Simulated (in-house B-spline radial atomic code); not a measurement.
# Mt⁹⁵⁺: excited configurations

Wanted: excitation energies of Mt⁹⁵⁺ as differences of total energies (ΔSCF).

The numbers are computed with in-house B-spline radial atomic code version 1 (Dirac-Hartree-Fock, average of configuration, Fermi nucleus, basis-set limit), except any that are marked as measured or tabulated.

## Step 1: Starting point

| Property | Result |
| --- | --- |
| element | meitnerium (Z = 109) |
| charge | +95 |
| electrons | 14 |
| configuration | [Ne] 3s2 3p2 |
| Hamiltonian | Dirac-Coulomb |
| nucleus | Fermi, rms radius 6.020 fm |

Outer shells as boxes (Hund's rule):

[Ne] 3s2 3p2
```
[Ne] core
3s [↑↓]
3p [↑ ][↑ ][  ]
```

The boxes draw the filling by Hund's rule, which heavy ions in jj coupling don't follow; these runs average over all states of the configuration.

Settings of the run:

```ini
Z = 109
electrons = 14.0
configuration = [Ne] 3s2 3p2
hamiltonian = dirac
method = hf
spin_polarised = False
nucleus = fermi
rms_radius = 6.019619753085271
mass_number = 277
atomic_mass = 277.153525
speed_of_light = 137.035999084
```

This reference run was done before. Its total energy is -30062.643851 hartree, and its levels are (the highest eight at most):

```
orbital  occupation  energy (eV)  <r> (bohr)
  1s1/2           2    -189294.3     0.01033
  2s1/2           2     -46051.1     0.04202
  2p1/2           2     -45118.2     0.03291
  2p3/2           4     -35611.0     0.04534
  3s1/2           2     -18313.1      0.1058
  3p1/2    0.666667     -17996.2     0.09747
  3p3/2     1.33333     -15385.2      0.1163
```

## Step 2: Configuration [Ne] 3s2 3p1 4s1

The settings differ from step 1 so:

```diff
@@ -2,3 +2,3 @@
 electrons = 14.0
-configuration = [Ne] 3s2 3p2
+configuration = [Ne] 3s2 3p1 4s1
 hamiltonian = dirac
```

From the run's result record (rounded, not every field):

```text
{
  "status": "converged",
  "iterations": 7,
  "energy [hartree]": {"total": -29820.544193, "kinetic": 45303.5551568, "nuclear": -76744.2601787, "coulomb": 1879.79201629, "exact_exchange": -259.631187357},
  "breit [hartree]": {"gaunt": 58.81184, "retardation": -4.861459, "frequency_dependence": -1.767742},
  "qed [hartree]": {"self_energy": 73.16874, "uehling": -25.08668, "wichmann_kroll": 1.554745},
  "recoil [hartree]": 0.03884162,
  "total_with_corrections [hartree]": -29718.6859114,
  "orbitals [hartree, bohr; first row names the columns]": [
    ["name", "occ", "eps", "<r>"],
    ["1s1/2", 2.0, -6962.1811, 0.010333],
    ["2s1/2", 2.0, -1696.8452, 0.041991],
    ["2p1/2", 2.0, -1662.614, 0.032898],
    ["2p3/2", 4.0, -1312.8595, 0.045307],
    ["3s1/2", 2.0, -675.24094, 0.10561],
    ["3p1/2", 0.33333, -664.11626, 0.097264],
    ["3p3/2", 0.66667, -567.82933, 0.116],
    ["4s1/2", 1.0, -355.25797, 0.20122]
  ],
  "sum_r [bohr^k]": {"-1": 704.7431, "1": 0.8738669, "2": 0.1034113},
  "energy_minus_base [hartree]": 242.099658,
  "energy_minus_base_with_corrections [hartree]": 241.576672
}
```

Run time: 0.31 s. Hardware: 1 thread, shared host.

energy_minus_base is the energy less that of the reference run.

Radial density 4πr²n(r) and radial functions P(r) = rR(r):

```
r (bohr)      4πr²n    3p3/2    4s1/2
0.000891      54.34   0.0196   0.5940
 0.00127      77.91   0.0368   0.6964
 0.00180      106.8   0.0678   0.7906
 0.00256      139.2   0.1240   0.8589
 0.00363      168.8   0.2215   0.8679
 0.00516      186.1   0.3871   0.7713
 0.00733      182.2   0.6508   0.5147
  0.0104      160.2   1.0333   0.0637
  0.0148      144.0   1.5142  -0.5472
  0.0210      160.5   1.9390  -1.1015
  0.0299      187.2   1.9701  -1.1879
  0.0424      157.4   1.1457  -0.3910
  0.0603      84.39  -0.6896   1.0654
  0.0856      49.92  -2.6556   1.7039
   0.122      30.03  -3.1512   0.0447
   0.173      12.59  -1.8562  -2.3346
   0.246      5.574  -0.4866  -2.2852
   0.349     0.5222  -0.0445  -0.7198
   0.496   0.003875  -0.0009  -0.0621
   0.704  9.747e-07   0.0000  -0.0010
```

Clear maxima of the radial density (full grid of the record): 0.0062, 0.030 bohr.

## Step 3: Run with [Ne] 3s1 3p2 6g1

The settings differ from step 2 so:

```diff
@@ -2,3 +2,3 @@
 electrons = 14.0
-configuration = [Ne] 3s2 3p1 4s1
+configuration = [Ne] 3s1 3p2 6g1
 hamiltonian = dirac
```

Main fields:

```text
{
  "status": "converged",
  "iterations": 7,
  "energy [hartree]": {"total": -29518.8139069, "kinetic": 44629.5599159, "nuclear": -75721.4347923, "coulomb": 1823.32363723, "exact_exchange": -250.262667764},
  "breit [hartree]": {"gaunt": 58.46268, "retardation": -4.841437, "frequency_dependence": -1.865555},
  "qed [hartree]": {"self_energy": 71.56261, "uehling": -24.45443, "wichmann_kroll": 1.520102},
  "recoil [hartree]": 0.03746685,
  "total_with_corrections [hartree]": -29418.3924759,
  "orbitals [hartree, bohr; first row names the columns]": [
    ["name", "occ", "eps", "<r>"],
    ["1s1/2", 2.0, -6966.765, 0.010333],
    ["2s1/2", 2.0, -1700.0865, 0.042016],
    ["2p1/2", 2.0, -1666.7074, 0.032884],
    ["2p3/2", 4.0, -1316.596, 0.045287],
    ["3s1/2", 1.0, -678.79072, 0.1055],
    ["3p1/2", 0.66667, -666.6076, 0.097159],
    ["3p3/2", 1.3333, -569.93847, 0.1159],
    ["6g7/2", 0.44444, -129.43841, 0.45055],
    ["6g9/2", 0.55556, -128.89637, 0.45322]
  ],
  "sum_r [bohr^k]": {"-1": 695.3402, "1": 1.12844, "2": 0.2889495},
  "energy_minus_base [hartree]": 543.829944,
  "energy_minus_base_with_corrections [hartree]": 541.870108
}
```

It took 0.5 s on 1 thread, shared host.

## Step 4: Configuration [Ne] 3s1 3p2 4p1

The settings differ from step 3 so:

```diff
@@ -2,3 +2,3 @@
 electrons = 14.0
-configuration = [Ne] 3s1 3p2 6g1
+configuration = [Ne] 3s1 3p2 4p1
 hamiltonian = dirac
```

Main fields:

```text
{
  "status": "converged",
  "iterations": 7,
  "energy [hartree]": {"total": -29714.2191251, "kinetic": 44892.3309503, "nuclear": -76222.9640387, "coulomb": 1867.80452403, "exact_exchange": -251.39056077},
  "breit [hartree]": {"gaunt": 58.98178, "retardation": -4.927795, "frequency_dependence": -1.893304},
  "qed [hartree]": {"self_energy": 71.66237, "uehling": -24.47148, "wichmann_kroll": 1.521498},
  "recoil [hartree]": 0.03743555,
  "total_with_corrections [hartree]": -29613.3086235,
  "orbitals [hartree, bohr; first row names the columns]": [
    ["name", "occ", "eps", "<r>"],
    ["1s1/2", 2.0, -6962.4847, 0.010334],
    ["2s1/2", 2.0, -1696.6548, 0.042027],
    ["2p1/2", 2.0, -1663.1222, 0.032893],
    ["2p3/2", 4.0, -1313.263, 0.045303],
    ["3s1/2", 1.0, -676.26968, 0.10557],
    ["3p1/2", 0.66667, -664.03228, 0.097123],
    ["3p3/2", 1.3333, -567.546, 0.11586],
    ["4p1/2", 0.33333, -350.10166, 0.19401],
    ["4p3/2", 0.66667, -311.7653, 0.21967]
  ],
  "sum_r [bohr^k]": {"-1": 699.9416, "1": 0.8876376, "2": 0.1096604},
  "energy_minus_base [hartree]": 348.424726,
  "energy_minus_base_with_corrections [hartree]": 346.95396
}
```

Run time: 0.32 s. Hardware: 1 thread, shared host.

## Step 5: [Ne] 3s1 3p3

The settings differ from step 4 so:

```diff
@@ -2,3 +2,3 @@
 electrons = 14.0
-configuration = [Ne] 3s1 3p2 4p1
+configuration = [Ne] 3s1 3p3
 hamiltonian = dirac
```

Main fields:

```text
{
  "status": "converged",
  "iterations": 7,
  "energy [hartree]": {"total": -29986.6279742, "kinetic": 45253.7456259, "nuclear": -76911.9914728, "coulomb": 1928.99972005, "exact_exchange": -257.381847344},
  "breit [hartree]": {"gaunt": 59.79471, "retardation": -5.043251, "frequency_dependence": -1.935674},
  "qed [hartree]": {"self_energy": 71.80808, "uehling": -24.49466, "wichmann_kroll": 1.523437},
  "recoil [hartree]": 0.03736916,
  "total_with_corrections [hartree]": -29884.9379697,
  "orbitals [hartree, bohr; first row names the columns]": [
    ["name", "occ", "eps", "<r>"],
    ["1s1/2", 2.0, -6956.6213, 0.010335],
    ["2s1/2", 2.0, -1692.1448, 0.042047],
    ["2p1/2", 2.0, -1658.4003, 0.03291],
    ["2p3/2", 4.0, -1308.9311, 0.045334],
    ["3s1/2", 1.0, -674.01942, 0.10576],
    ["3p1/2", 1.0, -661.06187, 0.097444],
    ["3p3/2", 2.0, -564.93584, 0.1163]
  ],
  "sum_r [bohr^k]": {"-1": 706.2634, "1": 0.7877142, "2": 0.07313828},
  "energy_minus_base [hartree]": 76.0158767,
  "energy_minus_base_with_corrections [hartree]": 75.3246137
}
```

Run time: 0.24 s. Hardware: 1 thread, shared host.

## Step 6: [He] 2s2 2p5 3s2 3p2 5f1

The settings differ from step 5 so:

```diff
@@ -2,3 +2,3 @@
 electrons = 14.0
-configuration = [Ne] 3s1 3p3
+configuration = [He] 2s2 2p5 3s2 3p2 5f1
 hamiltonian = dirac
```

Main fields:

```text
{
  "status": "converged",
  "iterations": 7,
  "energy [hartree]": {"total": -28825.7376799, "kinetic": 43856.5762106, "nuclear": -74159.8079199, "coulomb": 1709.67400726, "exact_exchange": -232.179977912},
  "breit [hartree]": {"gaunt": 54.51566, "retardation": -4.428476, "frequency_dependence": -1.561474},
  "qed [hartree]": {"self_energy": 72.19693, "uehling": -24.8197, "wichmann_kroll": 1.537206},
  "recoil [hartree]": 0.0388848,
  "total_with_corrections [hartree]": -28728.258643,
  "orbitals [hartree, bohr; first row names the columns]": [
    ["name", "occ", "eps", "<r>"],
    ["1s1/2", 2.0, -6982.5293, 0.010328],
    ["2s1/2", 2.0, -1707.8081, 0.041884],
    ["2p1/2", 1.6667, -1676.8092, 0.032769],
    ["2p3/2", 3.3333, -1324.8101, 0.045098],
    ["3s1/2", 2.0, -680.15337, 0.1052],
    ["3p1/2", 0.66667, -669.24723, 0.096794],
    ["3p3/2", 1.3333, -571.82607, 0.11547],
    ["5f5/2", 0.42857, -188.91041, 0.31692],
    ["5f7/2", 0.57143, -187.22422, 0.32075]
  ],
  "sum_r [bohr^k]": {"-1": 681.0258, "1": 1.057354, "2": 0.1847675},
  "energy_minus_base [hartree]": 1236.90617,
  "energy_minus_base_with_corrections [hartree]": 1232.00394
}
```

Run time: 0.44 s. Hardware: 1 thread, shared host.

## Step 7: Energies above the reference

| net move | configuration | energy above the reference (eV) | with Breit, QED, recoil (eV) | largest <r> (bohr) |
| --- | --- | --- | --- | --- |
| 3s → 3p | [Ne] 3s1 3p3 | 2068.50 | 2049.69 | 0.116 |
| 3p → 4s | [Ne] 3s2 3p1 4s1 | 6587.87 | 6573.64 | 0.201 |
| 3s → 4p | [Ne] 3s1 3p2 4p1 | 9481.12 | 9441.10 | 0.220 |
| 3s → 6g | [Ne] 3s1 3p2 6g1 | 14798.4 | 14745.0 | 0.453 |
| 2p → 5f | [He] 2s2 2p5 3s2 3p2 5f1 | 33657.9 | 33524.5 | 0.321 |

Quantum defects of the promoted electron, δ = n − ζ/√(−2ε) with ζ = 96 and ε its orbital energy in hartree:

| promotion | δ |
| --- | --- |
| 3p → 4s | 0.398 |
| 3s → 4p | 0.232 |
| 3s → 6g | 0.026 |
| 2p → 5f | 0.048 |

**Reading.** The energies run from 2068.50 eV (3s → 3p) to 33657.9 eV (2p → 5f). 1 of them lies more than 2 % above the ionisation threshold that Koopmans' theorem gives (15385.2 eV), where such states can decay by emitting an electron. Of those tabulated, the defect is largest for 4s (0.40) and least for 6g (0.03); at this charge much of the defect is relativistic. Two partly filled shells share a symmetry and can mix in the average, which may lower the energy, for: 3s → 4p; 2p → 5f. These are averages over configurations, without correlation, not spectroscopic levels.
